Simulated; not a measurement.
**LaC2: a trial structure relaxed**

Where does this trial cell of LaC2 go when cell and atoms are let free?

Computed with an electronic-structure code (DFT PBE, scalar-relativistic, plane waves, PAW, unless a step's input says otherwise).

## (1) The system as given

It takes space group P4/mmm (No. 123, tetragonal). The conventional cell has a = 3.362 Å, b = 3.362 Å, c = 4.144 Å, α = 90.00°, β = 90.00°, γ = 90.00°. Around La (site symmetry 4/mmm) lie 2 C at 2.07 Å. C (site symmetry 4/mmm) is surrounded by 4 C at 2.38 Å. C (site symmetry 4/mmm) has 2 La at 2.07 Å in its first shell of neighbours.

Structure file:

```xyz
3
Lattice="3.3625 0.0000 0.0000 0.0000 3.3625 0.0000 0.0000 0.0000 4.1440" Properties=species:S:1:pos:R:3 pbc="T T T"
La    0.0000    0.0000    2.0720
C     1.6812    1.6812    0.0000
C     0.0000    0.0000    0.0000
```

A structure generator made this guess: random cell by space group and Wyckoff sites (P4/mmm, No. 123). The dimensions are guesses.

## (2) The guess as it stands, on a coarse mesh

input.yaml

```yaml
crystal:
  lattice:
    - [3.36249977, 0.0, 0.0]
    - [0.0, 3.36249977, 0.0]
    - [0.0, 0.0, 4.14399158]
  atoms:
    - { symbol: La, position: [0.0, 0.0, 0.5] }
    - { symbol: C, position: [0.5, 0.5, 0.0] }
    - { symbol: C, position: [0.0, 0.0, 0.0] }
basis:
  ecutwfc: 420
kpoints:
  mp_grid: { grid: [6, 6, 4] }
hamiltonian:
  xc: pbe
scf:
  occupations: { method: gaussian, width: 0.1 }
  lower_state_search: "off"
output:
  forces: true
  stress: true
  eigenvalues: true
```

Command:

```bash
$ dft run input.yaml --threads 1 --pin off --max-ram 2560MiB --backend cpu --events-out ev --progress --plain --runs-dir out
```

The program printed:

```text
[... 32 lines left out ...]
SCF 1 converged in 7 iterations: F = -6744.539502 eV  dr2 = 1.62e-9
SCF converged after 7 iterations
Free energy (F): -6744.539502 eV
Harris-Foulkes:  -6744.539502 eV  (|F-HF|=8.55e-10)
Internal energy: -6744.526707 eV  (E = F + TS)
E sigma→0 (E₀):  -6744.533105 eV
Entropy (-TS):   -0.012795 eV (-4.265 meV/atom)
Fermi energy:    11.168998 eV
--- Per-component energies (eV) ---
  E_band       = 2.031443
  E_kinetic    = 358.493159
  E_local      = -428.504944  (includes V_loc(G=0)·N_el)
  E_nonlocal   = 154.318878
  E_hartree    = 127.947714
  E_xc         = -232.926893
  E_vxc        = -263.396457  (∫ρ·V_xc dr)
  E_paw        = -5614.011501  (= ΣΔE_a)
  E_vpaw       = -74.774433  (= ΣTr[D̂ρ^β])
  E_aug_tail   = 0.000006  (compensation charges beyond the density's cutoff)
  E_ewald      = -1109.843126
  E_smearing   = -0.012795  (= −TS)
  E_closure    = -0.000000  (closes the sum)
  Σ components = -6744.539502   (vs F -6744.539502, Δ=0.00e0)
--- Forces (eV/Å), atoms counted from 1 ---
  atom   1  La    -0.00000000    -0.00000000     0.00000000
  atom   2  C      0.00000000    -0.00000000     0.00000000
  atom   3  C     -0.00000000    -0.00000000     0.00000000
  max |Σ_I F_I| component: 4.93e-31 eV/Å
--- Stress (GPa, compression-positive) ---
       -9.415297       0.000000       0.000000
        0.000000      -9.415297       0.000000
        0.000000       0.000000      31.480693
  P = ⅓ Tr σ = 4.2167 GPa (42.167 kbar)
--- Band table (eV; the first three rows and the last of 30) ---
  k-point 0: bands = ["-21.0008", "-5.9276", "-3.8949", "-3.8949", "-0.8314", "4.5862", "9.2768", "9.2768", "10.6794", "10.8699", "12.5747", "12.5869", "13.8434", "13.8434"]
  k-point 1: bands = ["-20.9811", "-6.6122", "-3.8499", "-3.8499", "0.6531", "5.1255", "8.7374", "8.7374", "9.1714", "11.0257", "11.0485", "13.9382", "14.0261", "14.0261"]
  k-point 2: bands = ["-20.9611", "-7.1228", "-3.8039", "-3.8039", "2.1240", "7.1797", "7.6323", "8.2244", "8.2759", "8.2759", "11.2054", "13.7694", "14.2762", "14.2762"]
  k-point 29: bands = ["-20.5382", "-6.4169", "-5.2846", "-5.2846", "3.0135", "5.6668", "5.6668", "6.3539", "8.1148", "8.3145", "14.1604", "14.1604", "14.5273", "14.5327"]
```

Run time: 3 s. Hardware: 1 thread of Intel Xeon at 2.50GHz (Skylake/Cascade Lake), shared host; peak memory 0.34 GiB.

From the probe: pressure 4.2 GPa, largest force 0.00 eV/Å, gap on this mesh none (metal). A guess like this is first relaxed loosely on the coarse mesh.

## (3) Coarse relaxation

input.yaml, as its differences from that of step 2:

```diff
@@ -22 +22,6 @@
   eigenvalues: true
+relax:
+  adjacent_minimum: "off"
+  f_tol: 0.04
+  max_steps: 70
+  cell: { stress_tol: 0.4 }
```

Command:

```bash
$ dft run input.yaml --threads 1 --pin off --max-ram 2560MiB --backend cpu --events-out ev --progress --plain --runs-dir out
```

The program printed:

```text
Warning: RAYON_NUM_THREADS=1 ignored (pool sized by the plan → 1); use --threads N
Engine: dft, x86_64-unknown-linux-gnu
Pseudopotentials: kind: paw
Pseudopotential: La, paw, valence charge 11, recommended cutoff 420 eV (normal), La.paw
Pseudopotential: C, paw, valence charge 4, recommended cutoff 420 eV (normal), C.paw
Functional definition: PBE
  parameter kappa = 0.804
  parameter beta = 0.06672455060314922
  exchange = pbe_x(kappa = kappa, mu = beta*pi^2/3)
  correlation = pbe_c(beta = beta)
Crystal: 3 atoms, lattice volume = 46.854 Å³
Basis set: ecut = 420 eV, 901 PW (Γ), exchange–correlation on 48×48×60 points (8 copies of the dense FFT grid, shifted against one another)
Bands: 14, of which v1, the nominal top of the filled ones, is band 10 counted from 1 (9 counted from 0)
Symmetry: 16 space group operations
Space group: P4/mmm (ITA 123), of the structure as read, at distance tolerance 3.6e-5 Å
k-points: 30 of 144
Non-local potential: La, projectors of the file, l = 0: 3, l = 1: 2, l = 2: 2, l = 3: 3
Non-local potential: C, projectors of the file, l = 0: 2, l = 1: 2, l = 2: 1
PAW form: soft (Blöchl's): semilocal exchange-correlation on the pseudo side does not see the compensation charge
PAW one-centre angular grid: La, 590 points (default); XC on 64 Gauss nodes
PAW one-centre angular grid: C, 110 points (default); XC on 64 Gauss nodes
Initial density: superposition of atomic densities (neutral atoms: chi_scale 0, normalization atom), corrected by the library's trained network
Initial wavefunctions: pseudopotential atomic-orbital guess
Functional: x = pbe(κ = 0.804, μ = 0.2195149727645171), c = pbe(β = 0.06672455060314922)
SCF iter   1: F=—  HF=-6744.553409 eV  |F-HF|=—  |Δ(HF+E_count)|=         —  Δρ=1.39e-2  dr2=1.14e-1  ethr=1.77e-3  ⟨swp⟩=4.0  Hψ=1894  notcnv=0
preconditioner: auto → none  [metal: Δε(μ)=0.070 eV  Ē_g=10.539 eV  σ=0.100 eV  W_gap=0.37  n_scr=6 (ndim 8)  ℏωp=22.4 eV  f_vac=0.000  D(μ)=2.71/eV (n_scr^D=28)  sad-step TF]
SCF iter   2: F=—  HF=-6744.545020 eV  |F-HF|=—  |Δ(HF+E_count)|=   8.39e-3  Δρ=8.33e-3  dr2=4.52e-2  ethr=6.02e-4  ⟨swp⟩=2.0  Hψ=731  notcnv=0  defer=5
SCF iter   3: F=—  HF=-6744.539441 eV  |F-HF|=—  |Δ(HF+E_count)|=   5.58e-3  Δρ=7.92e-4  dr2=1.19e-4  ethr=2.38e-4  ⟨swp⟩=2.0  Hψ=594  notcnv=0  defer=5
SCF iter   4: F=—  HF=-6744.539486 eV  |F-HF|=—  |Δ(HF+E_count)|=   4.51e-5  Δρ=3.13e-4  dr2=1.01e-4  ethr=6.24e-7  ⟨swp⟩=2.0  Hψ=708  notcnv=0  defer=5
SCF iter   5: F=—  HF=-6744.539467 eV  |F-HF|=—  |Δ(HF+E_count)|=   1.87e-5  Δρ=9.70e-5  dr2=6.71e-6  ethr=5.33e-7  ⟨swp⟩=2.0  Hψ=561  notcnv=0  defer=5
SCF iter   6: F=—  HF=-6744.539502 eV  |F-HF|=—  |Δ(HF+E_count)|=   3.54e-5  Δρ=1.64e-5  dr2=1.70e-7  ethr=3.53e-8  ⟨swp⟩=2.0  Hψ=540  notcnv=0  defer=5
SCF iter   7: F=-6744.539502 eV  HF=-6744.539502 eV  |F-HF|=8.59e-10  |Δ(HF+E_count)|=   2.04e-8  Δρ=2.24e-6  dr2=1.62e-9  ethr=5.26e-10  ⟨swp⟩=5.9  Hψ=1899  notcnv=0
SCF 1 converged in 7 iterations: F = -6744.539502 eV  dr2 = 1.62e-9
relax step   1: F+E_penalty+E_count = -6744.53950242 eV  Δ(F+E_penalty+E_count) = +0.000e0 eV  max|allowed force component| = 3.698e-31 eV/Å  Δτ_max = 0.0000 Å  P = +4.217 GPa  Ω = 46.854 Å³  (7 SCF iters, dr2 threshold 1.00e-7 eV, accepted)
Crystal: 3 atoms, lattice volume = 45.629 Å³
Basis set: ecut = 420 eV, 895 PW (Γ), exchange–correlation on 48×48×60 points (8 copies of the dense FFT grid, shifted against one another)
Initial density: handed on by an earlier stage of this run
Initial wavefunctions: those handed on with the density
SCF iter   1: F=—  HF=-6745.151097 eV  |F-HF|=—  |Δ(HF+E_count)|=         —  Δρ=2.71e-2  dr2=6.72e-1  ethr=3.10e-3  ⟨swp⟩=10.2  Hψ=3501  notcnv=0
preconditioner: auto → none  [metal: Δε(μ)=0.048 eV  Ē_g=10.436 eV  σ=0.100 eV  W_gap=0.27  n_scr=6 (ndim 8)  ℏωp=22.7 eV  f_vac=0.000  D(μ)=3.53/eV (n_scr^D=36)]
SCF iter   2: F=—  HF=-6745.089060 eV  |F-HF|=—  |Δ(HF+E_count)|=   6.20e-2  Δρ=1.29e-2  dr2=1.97e-1  ethr=3.10e-3  ⟨swp⟩=2.9  Hψ=956  notcnv=0  defer=5
SCF iter   3: F=—  HF=-6745.054197 eV  |F-HF|=—  |Δ(HF+E_count)|=   3.49e-2  Δρ=4.99e-3  dr2=6.67e-3  ethr=1.04e-3  ⟨swp⟩=3.2  Hψ=712  notcnv=0  defer=5
SCF iter   4: F=—  HF=-6745.053214 eV  |F-HF|=—  |Δ(HF+E_count)|=   9.83e-4  Δρ=1.53e-3  dr2=7.14e-4  ethr=3.51e-5  ⟨swp⟩=2.9  Hψ=832  notcnv=0  defer=5
SCF iter   5: F=—  HF=-6745.053170 eV  |F-HF|=—  |Δ(HF+E_count)|=   4.34e-5  Δρ=2.57e-4  dr2=2.02e-5  ethr=3.76e-6  ⟨swp⟩=2.1  Hψ=533  notcnv=0  defer=5
SCF iter   6: F=—  HF=-6745.053189 eV  |F-HF|=—  |Δ(HF+E_count)|=   1.82e-5  Δρ=4.33e-5  dr2=6.61e-7  ethr=1.06e-7  ⟨swp⟩=2.4  Hψ=709  notcnv=0  defer=5
SCF iter   7: F=-6745.053189 eV  HF=-6745.053189 eV  |F-HF|=4.38e-8  |Δ(HF+E_count)|=   8.77e-8  Δρ=1.23e-5  dr2=8.00e-8  ethr=1.58e-9  ⟨swp⟩=7.5  Hψ=2289  notcnv=0
SCF 2 converged in 7 iterations: F = -6745.053189 eV  dr2 = 8.00e-8
relax step   2: F+E_penalty+E_count = -6745.05318857 eV  Δ(F+E_penalty+E_count) = -5.137e-1 eV  max|allowed force component| = 1.274e-30 eV/Å  Δτ_max = 0.0000 Å  P = +0.949 GPa  Ω = 45.629 Å³  energy of the carried Pulay correction = +1.196e-3 eV  (7 SCF iters, dr2 threshold 3.00e-7 eV, accepted)
Crystal: 3 atoms, lattice volume = 42.816 Å³
Basis set: ecut = 420 eV, 831 PW (Γ), exchange–correlation on 48×48×60 points (8 copies of the dense FFT grid, shifted against one another)
SCF iter   1: F=—  HF=-6745.593745 eV  |F-HF|=—  |Δ(HF+E_count)|=         —  Δρ=3.12e-2  dr2=1.34e0  ethr=3.10e-3  ⟨swp⟩=9.7  Hψ=3663  notcnv=0
preconditioner: auto → none  [metal: Δε(μ)=0.084 eV  Ē_g=10.456 eV  σ=0.100 eV  W_gap=0.40  n_scr=6 (ndim 8)  ℏωp=23.4 eV  f_vac=0.000  D(μ)=1.58/eV (n_scr^D=14)]
SCF iter   2: F=—  HF=-6745.517387 eV  |F-HF|=—  |Δ(HF+E_count)|=   7.64e-2  Δρ=2.51e-2  dr2=8.28e-1  ethr=3.10e-3  ⟨swp⟩=3.2  Hψ=1034  notcnv=0  defer=6
SCF iter   3: F=—  HF=-6745.365503 eV  |F-HF|=—  |Δ(HF+E_count)|=   1.52e-1  Δρ=4.57e-3  dr2=6.48e-3  ethr=3.10e-3  ⟨swp⟩=3.2  Hψ=785  notcnv=0  defer=7
SCF iter   4: F=—  HF=-6745.364887 eV  |F-HF|=—  |Δ(HF+E_count)|=   6.17e-4  Δρ=2.01e-3  dr2=5.27e-3  ethr=3.41e-5  ⟨swp⟩=2.2  Hψ=907  notcnv=0  defer=7
SCF iter   5: F=—  HF=-6745.364246 eV  |F-HF|=—  |Δ(HF+E_count)|=   6.40e-4  Δρ=3.41e-4  dr2=5.06e-5  ethr=2.78e-5  ⟨swp⟩=2.2  Hψ=535  notcnv=0  defer=7
SCF iter   6: F=—  HF=-6745.364264 eV  |F-HF|=—  |Δ(HF+E_count)|=   1.76e-5  Δρ=1.12e-4  dr2=5.33e-6  ethr=2.66e-7  ⟨swp⟩=2.2  Hψ=651  notcnv=0  defer=7
SCF iter   7: F=—  HF=-6745.364265 eV  |F-HF|=—  |Δ(HF+E_count)|=   6.62e-7  Δρ=5.63e-5  dr2=3.27e-6  ethr=2.80e-8  ⟨swp⟩=1.7  Hψ=521  notcnv=0  defer=7
SCF iter   8: F=—  HF=-6745.364264 eV  |F-HF|=—  |Δ(HF+E_count)|=   2.52e-7  Δρ=1.76e-5  dr2=3.75e-7  ethr=1.72e-8  ⟨swp⟩=1.1  Hψ=413  notcnv=0  defer=7
SCF iter   9: F=-6745.364264 eV  HF=-6745.364264 eV  |F-HF|=2.73e-11  |Δ(HF+E_count)|=   2.55e-8  Δρ=1.43e-6  dr2=4.88e-10  ethr=1.58e-9  ⟨swp⟩=7.1  Hψ=2194  notcnv=0
SCF 3 converged in 9 iterations: F = -6745.364264 eV  dr2 = 4.88e-10
relax step   3: F+E_penalty+E_count = -6745.36426439 eV  Δ(F+E_penalty+E_count) = -3.111e-1 eV  max|allowed force component| = 8.579e-30 eV/Å  Δτ_max = 0.0000 Å  P = +1.135 GPa  Ω = 42.816 Å³  energy of the carried Pulay correction = +4.576e-3 eV  (9 SCF iters, dr2 threshold 3.00e-7 eV, accepted)
[... 14 lines left out ...]
relax step   4: F+E_penalty+E_count = -6745.42714098 eV  Δ(F+E_penalty+E_count) = -6.288e-2 eV  max|allowed force component| = 9.121e-31 eV/Å  Δτ_max = 0.0000 Å  P = -3.966 GPa  Ω = 43.510 Å³  energy of the carried Pulay correction = +3.329e-3 eV  (9 SCF iters, dr2 threshold 3.00e-7 eV, accepted)
[... 11 lines left out ...]
relax step   5: F+E_penalty+E_count = -6745.44380631 eV  Δ(F+E_penalty+E_count) = -1.667e-2 eV  max|allowed force component| = 3.714e-30 eV/Å  Δτ_max = 0.0000 Å  P = +2.709 GPa  Ω = 39.477 Å³  energy of the carried Pulay correction = +8.808e-3 eV  (7 SCF iters, dr2 threshold 3.00e-7 eV, accepted)
[... 12 lines left out ...]
relax step   6: F+E_penalty+E_count = -6745.47182714 eV  Δ(F+E_penalty+E_count) = -2.802e-2 eV  max|allowed force component| = 5.382e-31 eV/Å  Δτ_max = 0.0000 Å  P = -0.438 GPa  Ω = 41.358 Å³  energy of the carried Pulay correction = +6.245e-3 eV  (7 SCF iters, dr2 threshold 3.00e-7 eV, accepted)
[... 10 lines left out ...]
relax step   7: F+E_penalty+E_count = -6745.47316646 eV  Δ(F+E_penalty+E_count) = -1.339e-3 eV  max|allowed force component| = 1.898e-30 eV/Å  Δτ_max = 0.0000 Å  P = -0.001 GPa  Ω = 41.044 Å³  energy of the carried Pulay correction = +6.665e-3 eV  (6 SCF iters, dr2 threshold 3.00e-7 eV, accepted)
[... 12 lines left out ...]
relax step   8: F+E_penalty+E_count = -6745.48617807 eV  Δ(F+E_penalty+E_count) = -1.301e-2 eV  max|allowed force component| = 2.112e-30 eV/Å  Δτ_max = 0.0000 Å  P = +0.251 GPa  Ω = 41.044 Å³  stress off target by 9.06e-1 GPa  SCF on the basis re-selected at this cell (its energy is not comparable with the rows above)  (7 SCF iters)
[... 11 lines left out ...]
relax step   9: F+E_penalty+E_count = -6745.48647344 eV  Δ(F+E_penalty+E_count) = -2.954e-4 eV  max|allowed force component| = 8.094e-31 eV/Å  Δτ_max = 0.0000 Å  P = -0.086 GPa  Ω = 41.085 Å³  energy of the carried Pulay correction = -1.020e-4 eV  (6 SCF iters, dr2 threshold 3.00e-7 eV, accepted)
iter 1 solved again at ethr=2.20e-8 eV; its pass at ethr=3.10e-3 eV (dr2=4.17e-6 eV) is discarded
SCF iter   1: F=—  HF=-6745.486349 eV  |F-HF|=—  |Δ(HF+E_count)|=         —  Δρ=1.02e-5  dr2=1.12e-8  ethr=2.20e-8  ⟨swp⟩=3.6  Hψ=3264  notcnv=0
preconditioner: auto → none  [metal: Δε(μ)=0.057 eV  Ē_g=10.767 eV  σ=0.100 eV  W_gap=0.31  n_scr=6 (ndim 8)  ℏωp=23.9 eV  f_vac=0.000  D(μ)=2.41/eV (n_scr^D=20)]
SCF iter   2: F=—  HF=-6745.486466 eV  |F-HF|=—  |Δ(HF+E_count)|=   1.17e-4  Δρ=6.25e-6  dr2=6.22e-9  ethr=5.91e-11  ⟨swp⟩=2.8  Hψ=763  notcnv=0
SCF iter   3: F=—  HF=-6745.486466 eV  |F-HF|=—  |Δ(HF+E_count)|=   1.14e-8  Δρ=3.79e-6  dr2=4.65e-9  ethr=3.28e-11  ⟨swp⟩=2.0  Hψ=578  notcnv=0
SCF iter   4: F=-6745.486466 eV  HF=-6745.486466 eV  |F-HF|=1.28e-9  |Δ(HF+E_count)|=   2.85e-9  Δρ=1.15e-6  dr2=1.43e-9  ethr=1.01e-11  ⟨swp⟩=3.1  Hψ=1555  notcnv=0
SCF 10 converged in 4 iterations: F = -6745.486466 eV  dr2 = 1.43e-9
relax step  10: F+E_penalty+E_count = -6745.48646594 eV  Δ(F+E_penalty+E_count) = +7.502e-6 eV  max|allowed force component| = 2.794e-31 eV/Å  Δτ_max = 0.0000 Å  P = -0.084 GPa  Ω = 41.085 Å³  stress off target by 8.48e-2 GPa  SCF on the basis re-selected at this cell (its energy is not comparable with the rows above)  (4 SCF iters)
basis re-selected at this cell: Δ(F+E_penalty+E_count) = +7.502e-6 eV, ΔP = +0.002 GPa vs the last step (what re-selecting the basis moved, of the pressure what is left beyond the Pulay correction that the steps carried, after the strain that the cell walked since its last selection, with what the two solves' SCF thresholds leave and, on support functions, any second-order correction that the steps lacked; it is no measure of the basis error at this ecutwfc). This SCF's stress stands 8.48e-2 GPa from its target on what of the cell is left free (relax.cell.stress_tol is 4.00e-1 GPa) and its largest allowed force component is 2.79e-31 eV/Å (relax.f_tol is 4.00e-2 eV/Å): within both
SCF converged after 4 iterations
Free energy (F): -6745.486466 eV
Harris-Foulkes:  -6745.486466 eV  (|F-HF|=1.28e-9)
Internal energy: -6745.474400 eV  (E = F + TS)
E sigma→0 (E₀):  -6745.480433 eV
Entropy (-TS):   -0.012066 eV (-4.022 meV/atom)
Fermi energy:    13.580424 eV
--- Per-component energies (eV) ---
  E_band       = 39.687707
  E_kinetic    = 359.466532
  E_local      = -319.043977  (includes V_loc(G=0)·N_el)
  E_nonlocal   = 152.011230
  E_hartree    = 93.130829
  E_xc         = -233.962283
  E_vxc        = -264.955408  (∫ρ·V_xc dr)
  E_paw        = -5613.310082  (= ΣΔE_a)
  E_vpaw       = -74.052177  (= ΣTr[D̂ρ^β])
  E_aug_tail   = 0.000006  (compensation charges beyond the density's cutoff)
  E_ewald      = -1183.766655
  E_smearing   = -0.012066  (= −TS)
  E_closure    = 0.000000  (closes the sum)
  Σ components = -6745.486466   (vs F -6745.486466, Δ=0.00e0)
--- Forces (eV/Å), atoms counted from 1 ---
  atom   1  La    -0.00000000     0.00000000     0.00000000
  atom   2  C      0.00000000     0.00000000     0.00000000
  atom   3  C      0.00000000    -0.00000000     0.00000000
  max |Σ_I F_I| component: 3.45e-31 eV/Å
--- Stress (GPa, compression-positive) ---
       -0.084247       0.000000       0.000000
        0.000000      -0.084247       0.000000
        0.000000       0.000000      -0.084771
  P = ⅓ Tr σ = -0.0844 GPa (-0.844 kbar)
--- Band table (eV; the first three rows and the last of 30) ---
  k-point 0: bands = ["-19.3975", "-3.4328", "-0.7796", "-0.7796", "-0.6426", "9.6762", "11.2176", "11.2176", "11.4307", "12.1135", "14.2256", "14.3065", "15.6671", "16.2656"]
  k-point 1: bands = ["-19.3925", "-4.0089", "-0.7693", "-0.7693", "0.4964", "9.5762", "10.3686", "11.0664", "11.0664", "12.1472", "12.7519", "15.6181", "15.7972", "16.2720"]
  k-point 2: bands = ["-19.3874", "-4.4022", "-0.7589", "-0.7589", "1.6297", "8.4182", "10.7055", "10.9235", "10.9235", "11.5944", "12.1818", "15.5678", "16.2788", "16.2788"]
  k-point 29: bands = ["-17.8673", "-4.3349", "-4.3349", "-2.4048", "5.2136", "6.6111", "6.9923", "6.9923", "9.2986", "11.5435", "15.6005", "15.9841", "15.9841", "16.0028"]
--- Relaxed structure (8 steps of the walk, 8 accepted, 2 SCFs on fresh bases) ---
  F+E_penalty+E_count = -6745.48646594 eV   max|allowed force component| = 2.794e-31 eV/Å   (the final SCF, on the basis selected at the relaxed cell)
  cell:  # Å, volume = 41.0853 Å³
    - [2.941785662538577, -2.312786390124007e-33, 0.0]
    - [-2.312786390124007e-33, 2.941785662538577, 0.0]
    - [0.0, 0.0, 4.74748865579024]
  atoms:
    - { symbol: La, position: [-2.1697850120904733e-35, -2.726797491026696e-36, 0.5] }
    - { symbol: C, position: [0.5, 0.5, 0.0] }
    - { symbol: C, position: [1.7805754556789713e-36, 1.7619306865095576e-36, 0.0] }
```

It took 33 s on 1 thread of Intel Xeon at 2.50GHz (Skylake/Cascade Lake), shared host; peak memory 0.35 GiB.

Step by step:

```csv
step,E - E(step 1) (eV/cell),largest force component (eV/Å),pressure (GPa),volume (Å³)
1,0.0000,0.0000,4.22,46.85
2,-0.5137,0.0000,0.95,45.63
3,-0.8248,0.0000,1.13,42.82
4,-0.8876,0.0000,-3.97,43.51
5,-0.9043,0.0000,2.71,39.48
6,-0.9323,0.0000,-0.44,41.36
7,-0.9337,0.0000,0.00,41.04
8,-0.9467,0.0000,0.25,41.04
9,-0.9470,0.0000,-0.09,41.09
10,-0.9470,0.0000,-0.08,41.09
```

Step 1 is the start. Steps 8, 10 each repeat the geometry before them on a plane-wave basis chosen anew, so the energy can jump there without any move.

|  | before | after | change |
| --- | --- | --- | --- |
| a (Å) | 3.362 | 2.942 | -12.5 % |
| b (Å) | 3.362 | 2.942 | -12.5 % |
| c (Å) | 4.144 | 4.747 | +14.6 % |
| volume (Å³/atom) | 15.62 | 13.70 | -12.3 % |
| shortest distance (Å) | 2.072 | 2.080 | +0.4 % |
| space group (0.01 Å) | P4/mmm | P4/mmm | same |

The run keeps the 16 symmetry operations of the start, so it could not have lowered the symmetry.

(Part 1 of 2 ends here.)
